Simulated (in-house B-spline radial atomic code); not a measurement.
**Xe⁴⁷⁺: symmetry-violating constants of one valence electron**

Aim: for Xe⁴⁷⁺, one electron outside the core [He] 2s2 2p1/2^2, the dipole amplitudes that the weak charge of the nucleus induces, the enhancement of an electron EDM and the field-shift constants, at three levels.

Method: Dirac-Hartree-Fock, RPA and Brueckner orbitals, sums over states, B-spline basis. Code: an in-house B-spline radial atomic code, version 1.

## Step 1: Starting point

```
element     : xenon (Z = 54)
charge      : +47
closed core : [He] 2s2 2p1/2^2
nucleus     : mass number 132, rms radius 4.786 fm
note        : closed in jj coupling only
```

## Step 2: The run and its levels

Settings:

```ini
basis_form = 2
Z = 54
core_configuration = [He] 2s2 2p-2
rms_radius = 4.7859
mass_number = 132
speed_of_light = 137.035999084
box_radius = 1.458
lmax = 6
intervals = 55
virtual_cutoff = 5832.0
```

The run is started by

```bash
$ python run_mb.py task.json out
```

The settings stand in task.json.

The program writes no log. Results of the run, from its result record (rounded, main fields):

```text
{
  "status": "converged",
  "levels_used [hartree]": {
    "3s1/2": [-139.9743, -140.0034],
    "4s1/2": [-77.03864, -77.04756],
    "5s1/2": [-48.59826, -48.60232],
    "3p1/2": [-137.549, -137.576],
    "4p1/2": [-76.01652, -76.02455],
    "5p1/2": [-48.08547, -48.0891],
    "2p3/2": [-308.179, -308.26],
    "3p3/2": [-133.4759, -133.5037],
    "4p3/2": [-74.37489, -74.38456],
    "3d3/2": [-131.165, -131.1994],
    "4d3/2": [-73.45867, -73.46923],
    "5d3/2": [-46.81357, -46.81845],
    "3d5/2": [-129.7732, -129.8351],
    "4d5/2": [-72.90352, -72.92438],
    "5d5/2": [-46.53137, -46.54125]
  },
  "lowest_core_excitation [hartree]": 12.9977
}
```

It took 5.8 s on 1 thread of Arm Neoverse N1, shared host; peak memory 0.17 GiB.

Valence levels (eV):

```csv
state,DHF,Brueckner,shift
3s1/2,-3808.89,-3809.69,-0.792
4s1/2,-2096.33,-2096.57,-0.243
5s1/2,-1322.43,-1322.54,-0.110
3p1/2,-3742.90,-3743.63,-0.735
4p1/2,-2068.51,-2068.73,-0.219
5p1/2,-1308.47,-1308.57,-0.0989
2p3/2,-8385.98,-8388.18,-2.20
3p3/2,-3632.06,-3632.82,-0.757
4p3/2,-2023.84,-2024.11,-0.263
```

## Step 3: Parity-violating amplitudes

From the result record:

```text
{
  "pnc": [
    ["4s1/2", "3s1/2", 0.0049287, 0.0049049, 0.0048991],
    ["3d3/2", "3s1/2", 0.023702, 0.023685, 0.023655],
    ["4p1/2", "3p1/2", 0.0049256, 0.0049476, 0.0049417],
    ["2p3/2", "3p1/2", 0.0026667, 0.0024219, 0.0024211],
    ["5s1/2", "3s1/2", 0.0022215, 0.002173, 0.0021707]
  ]
}
```

Size of E1 per unit weak charge (10⁻¹¹ e bohr):

```csv
pair of states,DHF,RPA,Brueckner + RPA
4s1/2 – 3s1/2,0.004929,0.004905,0.004899
3d3/2 – 3s1/2,0.02370,0.02369,0.02365
4p1/2 – 3p1/2,0.004926,0.004948,0.004942
2p3/2 – 3p1/2,0.002667,0.002422,0.002421
5s1/2 – 3s1/2,0.002221,0.002173,0.002171
```

## Step 4: T-violating constants

In the record:

```text
{
  "edm": [
    ["3s1/2", 83.731, 83.464, 83.366, -0.40054, -0.39878, -0.39832],
    ["4s1/2", 156.83, 159.51, 159.33, -0.75192, -0.76386, -0.76299],
    ["3p1/2", -85.424, -85.223, -85.125, 0.40863, 0.40719, 0.40672],
    ["4p1/2", -159.09, -161.83, -161.65, 0.76278, 0.77501, 0.77413]
  ]
}
```

Enhancement factor of the electron EDM:

```csv
state,DHF,RPA,Brueckner + RPA
3s1/2,83.73,83.46,83.37
4s1/2,156.8,159.5,159.3
3p1/2,-85.42,-85.22,-85.12
4p1/2,-159.1,-161.8,-161.7
```

## Step 5: Field shifts

The record's fields for this part:

```text
{
  "field_shift [state, GHz/fm^2 (three levels)]": [
    ["3s1/2", 1088.4, 1074.5, 1074.4],
    ["4s1/2", 448.43, 442.03, 441.96],
    ["3p1/2", 37.618, -7.0704, -7.0745],
    ["4p1/2", 16.312, -1.0743, -1.0739],
    ["2p3/2", 0.0055502, -154.31, -154.37],
    ["3p3/2", 0.0018955, -38.715, -38.73],
    ["3d3/2", 5.4935e-06, -25.925, -25.944],
    ["4d3/2", 3.2548e-06, -9.2594, -9.2612],
    ["3d5/2", 4.6483e-07, -24.325, -24.367],
    ["4d5/2", 2.7019e-07, -8.7761, -8.7816]
  ]
}
```

Field-shift constants (GHz/fm²):

```csv
state,DHF,RPA,Brueckner + RPA
3s1/2,1088,1074,1074
4s1/2,448.4,442.0,442.0
3p1/2,37.62,-7.070,-7.074
4p1/2,16.31,-1.074,-1.074
2p3/2,0.005550,-154.3,-154.4
3p3/2,0.001896,-38.72,-38.73
3d3/2,5.494e-06,-25.93,-25.94
4d3/2,3.255e-06,-9.259,-9.261
```

## Step 6: Summary of results

| quantity | value |
| --- | --- |
| E1 (4s1/2 – 3s1/2) per unit weak charge | 0.004899 × 10⁻¹¹ e bohr |
| EDM enhancement, 3s1/2 | 83.37 |
| atomic EDM per C_SP and nucleon, 3s1/2 | -0.3983 × 10⁻²⁰ e cm |
| field shift, 3s1/2 | 1074 GHz/fm² |

For 4s1/2 – 3s1/2 core polarisation (RPA) moves the amplitude by -0.48 % and the Brueckner orbitals by a further -0.12 %. The EDM enhancement of 3s1/2 is 83.4, so in that state the EDM exceeds the electron's own. It is not the lowest valence state computed (2p3/2). These effects come from s and p1/2 electrons at the nucleus and grow steeply with Z. 2p3/2 has no density at the nucleus, so its DHF field shift is near zero; the RPA value, -154 GHz/fm², comes from the core's response and has the opposite sign to that of the s states. Breit, QED, the neutron skin and higher orders are left out.
